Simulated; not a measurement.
# Li3CuP2: one candidate of a structure search, part 2 of 3

The task: take a trial cell of Li3CuP2 to zero force and stress.

DFT PBE, scalar-relativistic, plane waves, PAW. The steps go on from the part before.

## Step 3: Relaxation on the finer mesh

The input, input.yaml:

```yaml
crystal:
  lattice:
    - [3.68236984, 0.0, 0.0]
    - [-1.84118492, 3.18902583, 0.0]
    - [0.0, 0.0, 9.05733313]
  atoms:
    - { symbol: Li, position: [0.66666667, 0.33333333, 0.70955823] }
    - { symbol: Li, position: [0.0, 0.0, 0.0] }
    - { symbol: Li, position: [0.33333333, 0.66666667, 0.29044177] }
    - { symbol: Cu, position: [0.0, 0.0, 0.5] }
    - { symbol: P, position: [0.33333333, 0.66666667, 0.85477911] }
    - { symbol: P, position: [0.66666667, 0.33333333, 0.14522089] }
basis:
  ecutwfc: 420
kpoints:
  mp_grid: { grid: [12, 12, 4] }
hamiltonian:
  xc: pbe
scf:
  occupations: { method: gaussian, width: 0.1 }
output:
  forces: true
  stress: true
  eigenvalues: true
relax:
  adjacent_minimum: "off"
  f_tol: 0.01
  max_steps: 80
  cell: { stress_tol: 0.05 }
```

Started as:

```
> dft run input.yaml --threads 1 --pin off --max-ram 2048MiB --backend cpu --events-out ev --progress --plain --runs-dir out
```

Standard output:

```text
Warning: RAYON_NUM_THREADS=1 ignored (pool sized by the plan → 1); use --threads N
Engine: dft, aarch64-unknown-linux-gnu
Pseudopotentials: kind: paw
Pseudopotential: Li, paw, valence charge 3, recommended cutoff 420 eV (normal), Li.paw
Pseudopotential: Cu, paw, valence charge 19, recommended cutoff 420 eV (normal), Cu.paw
Pseudopotential: P, paw, valence charge 5, recommended cutoff 420 eV (normal), P.paw
Functional definition: PBE
  parameter kappa = 0.804
  parameter beta = 0.06672455060314922
  exchange = pbe_x(kappa = kappa, mu = beta*pi^2/3)
  correlation = pbe_c(beta = beta)
Crystal: 6 atoms, lattice volume = 106.362 Å³
Basis set: ecut = 420 eV, 2095 PW (Γ), exchange–correlation on 50×50×128 points (8 copies of the dense FFT grid, shifted against one another)
Bands: 25, of which v1, the nominal top of the filled ones, is band 19 counted from 1 (18 counted from 0)
Symmetry: 12 space group operations
Space group: P-3m1 (ITA 164), of the structure as read, at distance tolerance 4.7e-5 Å
k-points: 69 of 576
Non-local potential: Li, projectors of the file, l = 0: 3, l = 1: 2, l = 2: 1
Non-local potential: Cu, projectors of the file, l = 0: 3, l = 1: 2, l = 2: 3, l = 3: 1
Non-local potential: P, projectors of the file, l = 0: 2, l = 1: 2, l = 2: 2
PAW form: soft (Blöchl's): semilocal exchange-correlation on the pseudo side does not see the compensation charge
PAW one-centre angular grid: Li, 110 points (default); XC on 64 Gauss nodes
PAW one-centre angular grid: Cu, 590 points (default); XC on 64 Gauss nodes
PAW one-centre angular grid: P, 110 points (default); XC on 64 Gauss nodes
Initial density: superposition of atomic densities (neutral atoms: chi_scale 0, normalization atom), corrected by the library's trained network
Initial wavefunctions: pseudopotential atomic-orbital guess
Functional: x = pbe(κ = 0.804, μ = 0.2195149727645171), c = pbe(β = 0.06672455060314922)
SCF iter   1: F=—  HF=-8749.101594 eV  |F-HF|=—  |Δ(HF+E_count)|=         —  Δρ=2.75e-3  dr2=2.36e-2  ethr=1.77e-3  ⟨swp⟩=6.9  Hψ=8514  notcnv=0
preconditioner: auto → Kerker (q_TF=auto, 2.298 Å⁻¹)  [metal: Δε(μ)=0.038 eV  Ē_g=6.238 eV  σ=0.100 eV  W_gap=0.21  n_scr=24 (ndim 8)  ℏωp=17.6 eV  f_vac=0.000  D(μ)=3.43/eV (n_scr^D=36)]
SCF iter   2: F=—  HF=-8749.099823 eV  |F-HF|=—  |Δ(HF+E_count)|=   1.77e-3  Δρ=1.02e-3  dr2=7.76e-3  ethr=6.22e-5  ⟨swp⟩=1.9  Hψ=2722  notcnv=0  defer=1
SCF iter   3: F=—  HF=-8749.099481 eV  |F-HF|=—  |Δ(HF+E_count)|=   3.42e-4  Δρ=1.04e-3  dr2=2.44e-3  ethr=2.04e-5  ⟨swp⟩=1.7  Hψ=1929  notcnv=0  defer=2
SCF iter   4: F=—  HF=-8749.099264 eV  |F-HF|=—  |Δ(HF+E_count)|=   2.18e-4  Δρ=2.32e-4  dr2=1.17e-4  ethr=6.42e-6  ⟨swp⟩=2.2  Hψ=2026  notcnv=0  defer=2
SCF iter   5: F=—  HF=-8749.099256 eV  |F-HF|=—  |Δ(HF+E_count)|=   7.23e-6  Δρ=1.21e-4  dr2=1.62e-5  ethr=3.07e-7  ⟨swp⟩=2.1  Hψ=2509  notcnv=0  defer=2
SCF iter   6: F=—  HF=-8749.099239 eV  |F-HF|=—  |Δ(HF+E_count)|=   1.72e-5  Δρ=4.81e-5  dr2=1.70e-6  ethr=4.26e-8  ⟨swp⟩=2.2  Hψ=2512  notcnv=0  defer=2
SCF iter   7: F=—  HF=-8749.099239 eV  |F-HF|=—  |Δ(HF+E_count)|=   1.21e-7  Δρ=2.51e-5  dr2=4.67e-7  ethr=4.49e-9  ⟨swp⟩=2.1  Hψ=2503  notcnv=0  defer=2
SCF iter   8: F=-8749.099239 eV  HF=-8749.099239 eV  |F-HF|=2.60e-8  |Δ(HF+E_count)|=   6.57e-8  Δρ=7.59e-6  dr2=5.06e-8  ethr=2.63e-10  ⟨swp⟩=8.5  Hψ=8710  notcnv=0
SCF 1 converged in 8 iterations: F = -8749.099239 eV  dr2 = 5.06e-8
relax step   1: F+E_penalty+E_count = -8749.09923911 eV  Δ(F+E_penalty+E_count) = +0.000e0 eV  max|allowed force component| = 2.282e-1 eV/Å  Δτ_max = 0.0000 Å  P = -2.828 GPa  Ω = 106.362 Å³  (8 SCF iters, dr2 threshold 1.00e-7 eV, accepted)
Crystal: 6 atoms, lattice volume = 98.702 Å³
Basis set: ecut = 420 eV, 1925 PW (Γ), exchange–correlation on 50×50×128 points (8 copies of the dense FFT grid, shifted against one another)
Initial density: handed on by an earlier stage of this run
Initial wavefunctions: those handed on with the density
iter 1 solved again at ethr=3.43e-4 eV; its pass at ethr=3.10e-3 eV (dr2=1.30e-1 eV) is discarded
SCF iter   1: F=—  HF=-8749.302708 eV  |F-HF|=—  |Δ(HF+E_count)|=         —  Δρ=7.03e-3  dr2=1.31e-1  ethr=3.43e-4  ⟨swp⟩=1.9  Hψ=10199  notcnv=0
preconditioner: auto → Kerker (q_TF=auto, 2.327 Å⁻¹)  [metal: Δε(μ)=0.009 eV  Ē_g=6.371 eV  σ=0.100 eV  W_gap=0.05  n_scr=24 (ndim 8)  ℏωp=18.3 eV  f_vac=0.000  D(μ)=3.26/eV (n_scr^D=24)]
SCF iter   2: F=—  HF=-8749.289173 eV  |F-HF|=—  |Δ(HF+E_count)|=   1.35e-2  Δρ=2.95e-3  dr2=5.68e-2  ethr=3.43e-4  ⟨swp⟩=1.8  Hψ=2189  notcnv=0
SCF iter   3: F=—  HF=-8749.283725 eV  |F-HF|=—  |Δ(HF+E_count)|=   5.45e-3  Δρ=2.25e-3  dr2=1.06e-2  ethr=1.49e-4  ⟨swp⟩=1.6  Hψ=1980  notcnv=0
SCF iter   4: F=—  HF=-8749.281781 eV  |F-HF|=—  |Δ(HF+E_count)|=   1.94e-3  Δρ=7.98e-4  dr2=1.15e-3  ethr=2.79e-5  ⟨swp⟩=2.0  Hψ=2376  notcnv=0  defer=2
SCF iter   5: F=—  HF=-8749.281661 eV  |F-HF|=—  |Δ(HF+E_count)|=   1.20e-4  Δρ=1.83e-4  dr2=3.81e-5  ethr=3.02e-6  ⟨swp⟩=2.4  Hψ=2465  notcnv=0  defer=2
SCF iter   6: F=—  HF=-8749.281663 eV  |F-HF|=—  |Δ(HF+E_count)|=   1.73e-6  Δρ=6.67e-5  dr2=8.32e-6  ethr=1.00e-7  ⟨swp⟩=2.0  Hψ=2239  notcnv=0  defer=2
SCF iter   7: F=—  HF=-8749.281662 eV  |F-HF|=—  |Δ(HF+E_count)|=   9.00e-7  Δρ=1.05e-5  dr2=1.93e-7  ethr=1.58e-9  ⟨swp⟩=7.7  Hψ=10072  notcnv=0
SCF iter   8: F=-8749.281662 eV  HF=-8749.281662 eV  |F-HF|=3.23e-8  |Δ(HF+E_count)|=   1.29e-8  Δρ=8.20e-6  dr2=7.35e-8  ethr=5.07e-10  ⟨swp⟩=5.0  Hψ=5661  notcnv=0
SCF 2 converged in 8 iterations: F = -8749.281662 eV  dr2 = 7.35e-8
relax step   2: F+E_penalty+E_count = -8749.28166198 eV  Δ(F+E_penalty+E_count) = -1.824e-1 eV  max|allowed force component| = 1.552e-1 eV/Å  Δτ_max = 0.1058 Å  P = -1.352 GPa  Ω = 98.702 Å³  energy of the carried Pulay correction = +9.461e-4 eV  (8 SCF iters, dr2 threshold 6.00e-7 eV, accepted)
Crystal: 6 atoms, lattice volume = 94.074 Å³
Basis set: ecut = 420 eV, 1779 PW (Γ), exchange–correlation on 50×50×128 points (8 copies of the dense FFT grid, shifted against one another)
iter 1 solved again at ethr=8.38e-5 eV; its pass at ethr=3.10e-3 eV (dr2=3.18e-2 eV) is discarded
SCF iter   1: F=—  HF=-8749.447589 eV  |F-HF|=—  |Δ(HF+E_count)|=         —  Δρ=6.09e-3  dr2=3.14e-2  ethr=8.38e-5  ⟨swp⟩=2.0  Hψ=11467  notcnv=0
preconditioner: auto → Kerker (q_TF=auto, 2.346 Å⁻¹)  [metal: Δε(μ)=0.011 eV  Ē_g=6.498 eV  σ=0.100 eV  W_gap=0.06  n_scr=24 (ndim 8)  ℏωp=18.8 eV  f_vac=0.000  D(μ)=4.09/eV (n_scr^D=36)]
SCF iter   2: F=—  HF=-8749.442878 eV  |F-HF|=—  |Δ(HF+E_count)|=   4.71e-3  Δρ=2.47e-3  dr2=9.38e-3  ethr=8.26e-5  ⟨swp⟩=2.0  Hψ=2149  notcnv=0
SCF iter   3: F=—  HF=-8749.441496 eV  |F-HF|=—  |Δ(HF+E_count)|=   1.38e-3  Δρ=1.60e-3  dr2=2.78e-3  ethr=2.47e-5  ⟨swp⟩=2.0  Hψ=2279  notcnv=0
SCF iter   4: F=—  HF=-8749.440970 eV  |F-HF|=—  |Δ(HF+E_count)|=   5.26e-4  Δρ=4.54e-4  dr2=2.82e-4  ethr=7.31e-6  ⟨swp⟩=2.1  Hψ=2291  notcnv=0
SCF iter   5: F=—  HF=-8749.440939 eV  |F-HF|=—  |Δ(HF+E_count)|=   3.11e-5  Δρ=7.00e-5  dr2=1.06e-5  ethr=7.43e-7  ⟨swp⟩=2.2  Hψ=2580  notcnv=0
SCF iter   6: F=—  HF=-8749.440939 eV  |F-HF|=—  |Δ(HF+E_count)|=   2.49e-7  Δρ=3.33e-5  dr2=1.81e-6  ethr=2.80e-8  ⟨swp⟩=2.2  Hψ=2853  notcnv=0
SCF iter   7: F=-8749.440939 eV  HF=-8749.440939 eV  |F-HF|=4.29e-8  |Δ(HF+E_count)|=   2.22e-7  Δρ=6.23e-6  dr2=6.88e-8  ethr=1.58e-9  ⟨swp⟩=7.8  Hψ=9027  notcnv=0
SCF 3 converged in 7 iterations: F = -8749.440939 eV  dr2 = 6.88e-8
relax step   3: F+E_penalty+E_count = -8749.44093856 eV  Δ(F+E_penalty+E_count) = -1.593e-1 eV  max|allowed force component| = 3.668e-1 eV/Å  Δτ_max = 0.0499 Å  P = -0.095 GPa  Ω = 94.074 Å³  energy of the carried Pulay correction = +1.553e-3 eV  (7 SCF iters, dr2 threshold 6.00e-7 eV, accepted)
[... from here on, the SCF cycles and remarks between the steps are left out ...]
relax step   4: F+E_penalty+E_count = -8749.71534438 eV  Δ(F+E_penalty+E_count) = -2.744e-1 eV  max|allowed force component| = 3.499e-1 eV/Å  Δτ_max = 0.0648 Å  P = +0.544 GPa  Ω = 91.587 Å³  energy of the carried Pulay correction = +1.891e-3 eV  (7 SCF iters, dr2 threshold 6.00e-7 eV, accepted)
relax step   5: F+E_penalty+E_count = -8749.97476502 eV  Δ(F+E_penalty+E_count) = -2.594e-1 eV  max|allowed force component| = 2.775e-1 eV/Å  Δτ_max = 0.0830 Å  P = +0.983 GPa  Ω = 90.211 Å³  energy of the carried Pulay correction = +2.081e-3 eV  (8 SCF iters, dr2 threshold 6.00e-7 eV, accepted)
relax step   6: F+E_penalty+E_count = -8750.26451320 eV  Δ(F+E_penalty+E_count) = -2.897e-1 eV  max|allowed force component| = 6.666e-1 eV/Å  Δτ_max = 0.0339 Å  P = +0.686 GPa  Ω = 88.572 Å³  energy of the carried Pulay correction = +2.312e-3 eV  (7 SCF iters, dr2 threshold 6.00e-7 eV, accepted)
relax step   7: F+E_penalty+E_count = -8750.64128509 eV  Δ(F+E_penalty+E_count) = -3.768e-1 eV  max|allowed force component| = 1.081e0 eV/Å  Δτ_max = 0.0711 Å  P = +0.602 GPa  Ω = 85.819 Å³  energy of the carried Pulay correction = +2.708e-3 eV  (7 SCF iters, dr2 threshold 6.00e-7 eV, accepted)
relax step   8: F+E_penalty+E_count = -8751.12821026 eV  Δ(F+E_penalty+E_count) = -4.869e-1 eV  max|allowed force component| = 1.486e0 eV/Å  Δτ_max = 0.0960 Å  P = +0.593 GPa  Ω = 82.394 Å³  energy of the carried Pulay correction = +3.217e-3 eV  (8 SCF iters, dr2 threshold 6.00e-7 eV, accepted)
relax step   9: F+E_penalty+E_count = -8751.65836356 eV  Δ(F+E_penalty+E_count) = -5.302e-1 eV  max|allowed force component| = 1.720e0 eV/Å  Δτ_max = 0.1096 Å  P = +0.921 GPa  Ω = 78.409 Å³  energy of the carried Pulay correction = +3.833e-3 eV  (7 SCF iters, dr2 threshold 6.00e-7 eV, accepted)
relax step  10: F+E_penalty+E_count = -8752.15123099 eV  Δ(F+E_penalty+E_count) = -4.929e-1 eV  max|allowed force component| = 1.331e0 eV/Å  Δτ_max = 0.1948 Å  P = +1.760 GPa  Ω = 74.917 Å³  energy of the carried Pulay correction = +4.396e-3 eV  (7 SCF iters, dr2 threshold 6.00e-7 eV, accepted)
relax step  11: F+E_penalty+E_count = -8752.37741648 eV  Δ(F+E_penalty+E_count) = -2.262e-1 eV  max|allowed force component| = 6.461e-1 eV/Å  Δτ_max = 0.1948 Å  P = +0.066 GPa  Ω = 76.658 Å³  energy of the carried Pulay correction = +4.113e-3 eV  (7 SCF iters, dr2 threshold 6.00e-7 eV, accepted)
relax step  12: F+E_penalty+E_count = -8752.50870384 eV  Δ(F+E_penalty+E_count) = -1.313e-1 eV  max|allowed force component| = 2.795e-1 eV/Å  Δτ_max = 0.1949 Å  P = -0.260 GPa  Ω = 77.684 Å³  energy of the carried Pulay correction = +3.949e-3 eV  (7 SCF iters, dr2 threshold 6.00e-7 eV, accepted)
relax step  13: F+E_penalty+E_count = -8752.57890788 eV  Δ(F+E_penalty+E_count) = -7.020e-2 eV  max|allowed force component| = 1.695e-1 eV/Å  Δτ_max = 0.2000 Å  P = -0.444 GPa  Ω = 78.242 Å³  energy of the carried Pulay correction = +3.860e-3 eV  (7 SCF iters, dr2 threshold 6.00e-7 eV, accepted)
relax step  14: F+E_penalty+E_count = -8752.59838719 eV  Δ(F+E_penalty+E_count) = -1.948e-2 eV  max|allowed force component| = 4.847e-2 eV/Å  Δτ_max = 0.1550 Å  P = +0.180 GPa  Ω = 77.427 Å³  energy of the carried Pulay correction = +3.990e-3 eV  (8 SCF iters, dr2 threshold 6.00e-7 eV, accepted)
relax step  15: F+E_penalty+E_count = -8752.60054518 eV  Δ(F+E_penalty+E_count) = -2.158e-3 eV  max|allowed force component| = 8.683e-3 eV/Å  Δτ_max = 0.0502 Å  P = +0.018 GPa  Ω = 77.618 Å³  energy of the carried Pulay correction = +3.959e-3 eV  (7 SCF iters, dr2 threshold 2.42e-7 eV, accepted)
relax step  16: F+E_penalty+E_count = -8752.60059950 eV  Δ(F+E_penalty+E_count) = -5.431e-5 eV  max|allowed force component| = 2.472e-3 eV/Å  Δτ_max = 0.0087 Å  P = -0.037 GPa  Ω = 77.702 Å³  energy of the carried Pulay correction = +3.946e-3 eV  (6 SCF iters, dr2 threshold 3.28e-8 eV, accepted)
relax step  17: F+E_penalty+E_count = -8752.60061611 eV  Δ(F+E_penalty+E_count) = -1.661e-5 eV  max|allowed force component| = 2.309e-4 eV/Å  Δτ_max = 0.0018 Å  P = +0.001 GPa  Ω = 77.653 Å³  energy of the carried Pulay correction = +3.953e-3 eV  (6 SCF iters, dr2 threshold 8.49e-9 eV, accepted)
relax step  18: F+E_penalty+E_count = -8752.60977236 eV  Δ(F+E_penalty+E_count) = -9.156e-3 eV  max|allowed force component| = 4.154e-4 eV/Å  Δτ_max = 0.0000 Å  P = +0.265 GPa  Ω = 77.653 Å³  stress off target by 4.05e-1 GPa  SCF on the basis re-selected at this cell (its energy is not comparable with the rows above)  (8 SCF iters)
relax step  19: F+E_penalty+E_count = -8752.61018212 eV  Δ(F+E_penalty+E_count) = -4.098e-4 eV  max|allowed force component| = 2.263e-3 eV/Å  Δτ_max = 0.0009 Å  P = +0.024 GPa  Ω = 77.923 Å³  energy of the carried Pulay correction = -4.718e-5 eV  (6 SCF iters, dr2 threshold 4.10e-7 eV, accepted)
iter 1 solved again at ethr=3.97e-8 eV; its pass at ethr=3.10e-3 eV (dr2=1.51e-5 eV) is discarded
SCF iter   1: F=—  HF=-8752.610190 eV  |F-HF|=—  |Δ(HF+E_count)|=         —  Δρ=5.88e-6  dr2=1.07e-8  ethr=3.97e-8  ⟨swp⟩=4.2  Hψ=13138  notcnv=0
preconditioner: auto → Kerker (q_TF=auto, 2.421 Å⁻¹)  [metal: Δε(μ)=0.072 eV  Ē_g=7.951 eV  σ=0.100 eV  W_gap=0.36  n_scr=22 (ndim 8)  ℏωp=20.6 eV  f_vac=0.000  D(μ)=1.97/eV (n_scr^D=20)]
SCF iter   2: F=—  HF=-8752.610229 eV  |F-HF|=—  |Δ(HF+E_count)|=   3.89e-5  Δρ=4.42e-6  dr2=1.76e-8  ethr=2.83e-11  ⟨swp⟩=3.1  Hψ=3807  notcnv=0
SCF iter   3: F=—  HF=-8752.610229 eV  |F-HF|=—  |Δ(HF+E_count)|=   1.79e-9  Δρ=2.21e-6  dr2=6.47e-9  ethr=2.83e-11  ⟨swp⟩=1.0  Hψ=1726  notcnv=0
SCF iter   4: F=—  HF=-8752.610229 eV  |F-HF|=—  |Δ(HF+E_count)|=  2.26e-10  Δρ=5.27e-7  dr2=6.03e-10  ethr=1.70e-11  ⟨swp⟩=2.4  Hψ=2410  notcnv=0
SCF iter   5: F=—  HF=-8752.610229 eV  |F-HF|=—  |Δ(HF+E_count)|=  1.09e-10  Δρ=3.42e-7  dr2=1.01e-10  ethr=1.59e-12  ⟨swp⟩=2.6  Hψ=2655  notcnv=0
SCF iter   6: F=-8752.610229 eV  HF=-8752.610229 eV  |F-HF|=2.55e-11  |Δ(HF+E_count)|=  8.00e-11  Δρ=2.51e-7  dr2=3.21e-11  ethr=1.00e-12  ⟨swp⟩=6.1  Hψ=7417  notcnv=0
SCF 20 converged in 6 iterations: F = -8752.610229 eV  dr2 = 3.21e-11
relax step  20: F+E_penalty+E_count = -8752.61022907 eV  Δ(F+E_penalty+E_count) = -4.695e-5 eV  max|allowed force component| = 2.249e-3 eV/Å  Δτ_max = 0.0000 Å  P = +0.024 GPa  Ω = 77.923 Å³  stress off target by 3.56e-2 GPa  SCF on the basis re-selected at this cell (its energy is not comparable with the rows above)  (6 SCF iters)
basis re-selected at this cell: Δ(F+E_penalty+E_count) = -4.695e-5 eV, ΔP = +0.000 GPa vs the last step (what re-selecting the basis moved, of the pressure what is left beyond the Pulay correction that the steps carried, after the strain that the cell walked since its last selection, with what the two solves' SCF thresholds leave and, on support functions, any second-order correction that the steps lacked; it is no measure of the basis error at this ecutwfc). This SCF's stress stands 3.56e-2 GPa from its target on what of the cell is left free (relax.cell.stress_tol is 5.00e-2 GPa) and its largest allowed force component is 2.25e-3 eV/Å (relax.f_tol is 1.00e-2 eV/Å): within both
SCF converged after 6 iterations
Free energy (F): -8752.610229 eV
Harris-Foulkes:  -8752.610229 eV  (|F-HF|=2.55e-11)
Internal energy: -8752.600386 eV  (E = F + TS)
E sigma→0 (E₀):  -8752.605307 eV
Entropy (-TS):   -0.009843 eV (-1.641 meV/atom)
Fermi energy:    7.435814 eV
--- Per-component energies (eV) ---
  E_band       = -726.980033
  E_kinetic    = 506.100751
  E_local      = -6462.746813  (includes V_loc(G=0)·N_el)
  E_nonlocal   = 362.379559
  E_hartree    = 2828.698412
  E_xc         = -244.650797
  E_vxc        = -278.541744  (∫ρ·V_xc dr)
  E_paw        = -2868.238496  (= ΣΔE_a)
  E_vpaw       = -511.568358  (= ΣTr[D̂ρ^β])
  E_aug_tail   = 0.000320  (compensation charges beyond the density's cutoff)
  E_ewald      = -2874.143321
  E_smearing   = -0.009843  (= −TS)
  E_closure    = 0.000000  (closes the sum)
  Σ components = -8752.610229   (vs F -8752.610229, Δ=0.00e0)
--- Forces (eV/Å), atoms counted from 1 ---
  atom   1  Li     0.00000000     0.00000000    -0.00121204
  atom   2  Li     0.00000000     0.00000000     0.00000000
  atom   3  Li    -0.00000000    -0.00000000     0.00121204
  atom   4  Cu     0.00000000     0.00000000     0.00000000
  atom   5  P      0.00000000     0.00000000    -0.00224859
  atom   6  P     -0.00000000    -0.00000000     0.00224859
  max |Σ_I F_I| component: 7.40e-17 eV/Å
--- Stress (GPa, compression-positive) ---
        0.035588       0.000000      -0.000000
        0.000000       0.035588      -0.000000
       -0.000000      -0.000000      -0.000141
  P = ⅓ Tr σ = 0.0237 GPa (0.237 kbar)
--- Band table (eV; the first three rows and the last of 69) ---
  k-point 0: bands = ["-105.0830", "-62.4738", "-62.4549", "-62.4549", "-38.1497", "-37.7924", "-37.7896", "-3.8717", "-1.4339", "2.4582", "3.9224", "3.9224", "4.6805", "4.6805", "5.0088", "6.9128", "6.9128", "6.9247", "6.9247", "8.6751", "10.1412", "10.3696", "10.8723", "10.8723", "14.1138"]
  k-point 1: bands = ["-105.0829", "-62.4738", "-62.4549", "-62.4549", "-38.1496", "-37.7923", "-37.7897", "-3.6649", "-2.0145", "3.3493", "3.9650", "3.9650", "4.6624", "4.6624", "5.0685", "6.6249", "6.6249", "7.3251", "7.3251", "7.6998", "10.2361", "10.6406", "10.6406", "11.0131", "12.3938"]
  k-point 2: bands = ["-105.0830", "-62.4738", "-62.4549", "-62.4549", "-38.1496", "-37.7921", "-37.7899", "-3.2448", "-2.7211", "4.0082", "4.0082", "4.2588", "4.6481", "4.6481", "5.9151", "5.9905", "6.5115", "6.5115", "7.5526", "7.5526", "10.5680", "10.6562", "10.6562", "11.1192", "11.3418"]
  k-point 68: bands = ["-105.0830", "-62.4738", "-62.4550", "-62.4550", "-38.1477", "-37.7912", "-37.7912", "-2.2610", "-2.2610", "2.5475", "3.2462", "3.2462", "3.9233", "4.7021", "4.7021", "4.7339", "5.0791", "5.0791", "8.5741", "8.5741", "11.9057", "11.9282", "11.9282", "13.5930", "14.3401"]
--- Relaxed structure (18 steps of the walk, 18 accepted, 2 SCFs on fresh bases) ---
  F+E_penalty+E_count = -8752.61022907 eV   max|allowed force component| = 2.249e-3 eV/Å   (the final SCF, on the basis selected at the relaxed cell)
  cell:  # Å, volume = 77.9229 Å³
    - [4.127588618354714, -1.201830171289389e-32, -1.397312359058684e-16]
    - [-2.063794309177357, 3.574596599866695, 3.4932808976467114e-17]
    - [-3.436896365042497e-16, -9.921465207670656e-17, 5.281313293694479]
  atoms:
    - { symbol: Li, position: [0.6666666666666666, 0.33333333333333337, 0.7454266080546548] }
    - { symbol: Li, position: [1.678703305587242e-32, 9.516524663380916e-33, 1.1651223372332313e-18] }
    - { symbol: Li, position: [0.3333333333333333, 0.6666666666666667, 0.25457339194534534] }
    - { symbol: Cu, position: [0.0, 1.0785207688568521e-32, 0.5000000000000001] }
    - { symbol: P, position: [0.3333333333333333, 0.6666666666666667, 0.748368221429122] }
    - { symbol: P, position: [0.6666666666666666, 0.33333333333333337, 0.2516317785708781] }
```

It took 4.4 min on 1 thread of Arm Neoverse V1, shared host; peak memory 0.46 GiB.

Step by step:

| step | energy from step 1 (eV/cell) | largest force component (eV/Å) | pressure (GPa) | volume (Å³) |
| --- | --- | --- | --- | --- |
| 1 | 0.0000 | 0.2282 | -2.83 | 106.36 |
| 2 | -0.1824 | 0.1552 | -1.35 | 98.70 |
| 3 | -0.3417 | 0.3668 | -0.09 | 94.07 |
| 4 | -0.6161 | 0.3499 | 0.54 | 91.59 |
| 5 | -0.8755 | 0.2775 | 0.98 | 90.21 |
| 6 | -1.1653 | 0.6666 | 0.69 | 88.57 |
| 7 | -1.5420 | 1.0807 | 0.60 | 85.82 |
| 8 | -2.0290 | 1.4859 | 0.59 | 82.39 |
| 9 | -2.5591 | 1.7202 | 0.92 | 78.41 |
| 10 | -3.0520 | 1.3314 | 1.76 | 74.92 |
| 11 | -3.2782 | 0.6461 | 0.07 | 76.66 |
| 12 | -3.4095 | 0.2795 | -0.26 | 77.68 |
| 13 | -3.4797 | 0.1695 | -0.44 | 78.24 |
| 14 | -3.4991 | 0.0485 | 0.18 | 77.43 |
| 15 | -3.5013 | 0.0087 | 0.02 | 77.62 |
| 16 | -3.5014 | 0.0025 | -0.04 | 77.70 |
| 17 | -3.5014 | 0.0002 | 0.00 | 77.65 |
| 18 | -3.5105 | 0.0004 | 0.26 | 77.65 |
| 19 | -3.5109 | 0.0023 | 0.02 | 77.92 |
| 20 | -3.5110 | 0.0022 | 0.02 | 77.92 |

Step 1 is the start. Steps 18, 20 each repeat the geometry before them on a plane-wave basis chosen anew, so the energy can jump there without any move.

|  | before | after | change |
| --- | --- | --- | --- |
| a (Å) | 3.682 | 4.128 | +12.1 % |
| b (Å) | 3.682 | 4.128 | +12.1 % |
| c (Å) | 9.057 | 5.281 | -41.7 % |
| volume (Å³/atom) | 17.73 | 12.99 | -26.7 % |
| shortest distance (Å) | 2.500 | 2.383 | -4.7 % |
| space group (0.01 Å) | P-3m1 | P-3m1 | same |

Forces and stress were held to the start's 12 operations: a distortion of lower symmetry was not tested.

(Part 2 of 3 ends here.)
